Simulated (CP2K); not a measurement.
# GeSiH6 (SMILES [SiH3][GeH3]) at GFN2-xTB

Aim: the energy change on altering one bond length of GeSiH6 at GFN2-xTB, from 2 runs. 

The calculation is run with CP2K 2026.2.

3 further runs of the same task are left out: 3 set aside as unsound or not needed.

## (1) The system as given

GeSiH6 has 8 atoms, charge 0, and is taken as a singlet. As SMILES, `[SiH3][GeH3]`. The coordinates come from a PBE0-D4/def2-TZVP relaxation.

Bond lengths: Si1–Ge2 2.378 Å, Si1–H3 1.487 Å, Si1–H4 1.487 Å, Si1–H5 1.487 Å, Ge2–H6 1.538 Å, Ge2–H7 1.538 Å, Ge2–H8 1.538 Å. Some angles: Si1–Ge2–H6 110.6°, Si1–Ge2–H7 110.6°, Si1–Ge2–H8 110.6°, Ge2–Si1–H3 110.1°, Ge2–Si1–H4 110.1°, Ge2–Si1–H5 110.1°, H6–Ge2–H7 108.3°, H6–Ge2–H8 108.3°, H7–Ge2–H8 108.3°, H3–Si1–H4 108.8°.

## (2) A single-point energy at GFN2-xTB

Input file calc.inp:

```
&GLOBAL
   PROJECT_NAME calc
   RUN_TYPE ENERGY
   PRINT_LEVEL MEDIUM
&END GLOBAL
&FORCE_EVAL
   METHOD QUICKSTEP
   &DFT
      &QS
         METHOD XTB
         EPS_DEFAULT 1.0E-10
         &XTB
            GFN_TYPE TBLITE
            &TBLITE
               METHOD GFN2
            &END TBLITE
            CHECK_ATOMIC_CHARGES F
         &END XTB
      &END QS
      &POISSON
         PERIODIC NONE
         POISSON_SOLVER ANALYTIC
      &END POISSON
      &SCF
         SCF_GUESS ATOMIC
         EPS_SCF 1.0E-06
         MAX_SCF 150
         ADDED_MOS 4
         &DIAGONALIZATION
            ALGORITHM STANDARD
         &END DIAGONALIZATION
         &MIXING
            METHOD DIRECT_P_MIXING
            ALPHA 0.4
         &END MIXING
      &END SCF
      # extra output
      &PRINT
         &MOMENTS
            PERIODIC F
            REFERENCE COM
            MAX_MOMENT 1
         &END MOMENTS
         &MO ON
            ENERGIES T
            OCCUPATION_NUMBERS T
            NDIGITS 6
            &EACH
               QS_SCF 0
            &END EACH
            ADD_LAST NUMERIC
         &END MO
         &HIRSHFELD OFF
         &END HIRSHFELD
      &END PRINT
   &END DFT
   &SUBSYS
      # vacuum box
      &CELL
         ABC 19.8 19.1 20
         PERIODIC NONE
      &END CELL
      &COORD
         Si    -0.516700     0.386500    -1.010200
         Ge     0.529700    -0.393800     0.977400
         H     -1.894900     0.857200    -0.710900
         H     -0.590800    -0.708400    -2.013300
         H      0.260800     1.514500    -1.587400
         H      0.619100     0.733600     2.019400
         H      1.954300    -0.890500     0.679100
         H     -0.269300    -1.556200     1.590100
      &END COORD
      &TOPOLOGY
         &CENTER_COORDINATES
         &END CENTER_COORDINATES
      &END TOPOLOGY
   &END SUBSYS
&END FORCE_EVAL
```

The run is started by

```console
$ OMP_NUM_THREADS=1 cp2k.psmp -i calc.inp > calc.out 2>&1
```

Log:

```text
CP2K| version string:                                       CP2K version 2026.2
[...]
 GLOBAL| Method name                                                        CP2K
[...]
 GLOBAL| Run type                                                         ENERGY
[...]
                             - Atoms:                                          8
[...]
                             - Spherical basis functions:                     24
[...]
 Number of electrons:                                                         14
[...]
  *** SCF run converged in    18 steps ***
[...]
  Fermi energy:                                                -0.23224722001169
[...]
 TB_DIPOLE| Moment [Debye]         -0.42967837       0.31940802      -0.81565855
 TB_DIPOLE| Derivative [a.u.]       0.00000000       0.00000000       0.00000000
[...]
 ENERGY| Total FORCE_EVAL ( QS ) energy [hartree]             -6.703228637407199
[...]
```

Run time: 0.28 s. Hardware: 1 thread of Arm Neoverse V1, shared host.

## (3) The distorted shape at the same level

Input file run.inp:

```
&GLOBAL
 PROJECT run
 RUN_TYPE ENERGY
 PRINT_LEVEL MEDIUM
&END GLOBAL

&FORCE_EVAL
 METHOD Quickstep
 &DFT
  &QS
   METHOD XTB
   EPS_DEFAULT 1.0E-10
   &XTB
    GFN_TYPE TBLITE
    &TBLITE
     METHOD GFN2
    &END TBLITE
    CHECK_ATOMIC_CHARGES F
   &END XTB
  &END QS
  &POISSON
   PERIODIC NONE
   POISSON_SOLVER ANALYTIC
  &END POISSON
  &SCF
   SCF_GUESS ATOMIC
   EPS_SCF 1.0E-06
   MAX_SCF 150
   ADDED_MOS 4
   &DIAGONALIZATION
    ALGORITHM STANDARD
   &END DIAGONALIZATION
   &MIXING
    METHOD DIRECT_P_MIXING
    ALPHA 0.4
   &END MIXING
  &END SCF
  &PRINT
   &MOMENTS
    PERIODIC F
    REFERENCE COM
    MAX_MOMENT 1
   &END MOMENTS
   &MO ON
    ENERGIES T
    OCCUPATION_NUMBERS T
    NDIGITS 6
    &EACH
     QS_SCF 0
    &END EACH
    ADD_LAST NUMERIC
   &END MO
   &HIRSHFELD OFF
   &END HIRSHFELD
  &END PRINT
 &END DFT
 &SUBSYS
  &CELL
   ABC 19.8 19.6 20
   PERIODIC NONE
  &END CELL
  &COORD
   Si    -0.905431    -0.177473    -0.721614
   Ge     0.140969    -0.957773     1.265986
   H     -2.283631     0.293227    -0.422314
   H     -0.979531    -1.272373    -1.724714
   H      0.260800     1.514500    -1.587400
   H      0.230369     0.169627     2.307986
   H      1.565569    -1.454473     0.967686
   H     -0.658031    -2.120173     1.878686
  &END COORD
  &TOPOLOGY
   &CENTER_COORDINATES
   &END CENTER_COORDINATES
  &END TOPOLOGY
 &END SUBSYS
&END FORCE_EVAL
```

The run is started by

```console
$ OMP_NUM_THREADS=1 cp2k.psmp -i run.inp > run.out 2>&1
```

Log:

```text
CP2K| version string:                                       CP2K version 2026.2
[...]
 GLOBAL| Method name                                                        CP2K
[...]
 GLOBAL| Run type                                                         ENERGY
[...]
                             - Atoms:                                          8
[...]
                             - Spherical basis functions:                     24
[...]
 Number of electrons:                                                         14
[...]
  *** SCF run converged in    23 steps ***
[...]
  Fermi energy:                                                -0.29978165527044
[...]
 TB_DIPOLE| Moment [Debye]         -1.34135011      -1.05900396      -0.07074320
 TB_DIPOLE| Derivative [a.u.]       0.00000000       0.00000000       0.00000000
[...]
 ENERGY| Total FORCE_EVAL ( QS ) energy [hartree]             -6.645757324366943
[...]
```

Run time: 0.3 s. Hardware: 1 thread of Arm Neoverse V1, shared host.

## (4) Results

Level: GFN2-xTB.

| quantity | value |
| --- | --- |
| first shape: total energy | -6.70323 Eh |
| first shape: dipole moment (from atomic charges alone) | 0.98 D |
| first shape: HOMO energy | -10.38 eV |
| first shape: LUMO energy | -5.39 eV |
| first shape: HOMO–LUMO gap | 4.99 eV |
| first shape: dispersion energy | -10.30 kJ/mol |
| distorted shape: total energy | -6.64576 Eh |
| distorted shape: dipole moment (from atomic charges alone) | 1.71 D |
| distorted shape: HOMO energy | -10.26 eV |
| distorted shape: LUMO energy | -7.24 eV |
| distorted shape: HOMO–LUMO gap | 3.01 eV |
| distorted shape: dispersion energy | -13.31 kJ/mol |
| energy change with the Si1–H5 bond stretched from 1.487 to 2.230 Å | 1.564 eV |

**Reading.** One bond (distorted shape) is far stretched, which a spin-restricted single reference describes badly. With the Si1–H5 bond stretched from 1.487 to 2.230 Å the energy rises by 1.56 eV (36 kcal/mol). The first shape isn't relaxed at this level, so the change isn't measured from a minimum. A restricted reference can't describe the breaking bond well at this length. The dipole (first shape) comes from point charges on the atoms alone, without atomic dipoles, so it is partial. The dipole (distorted shape) comes from point charges on the atoms alone, without atomic dipoles, so it is partial.
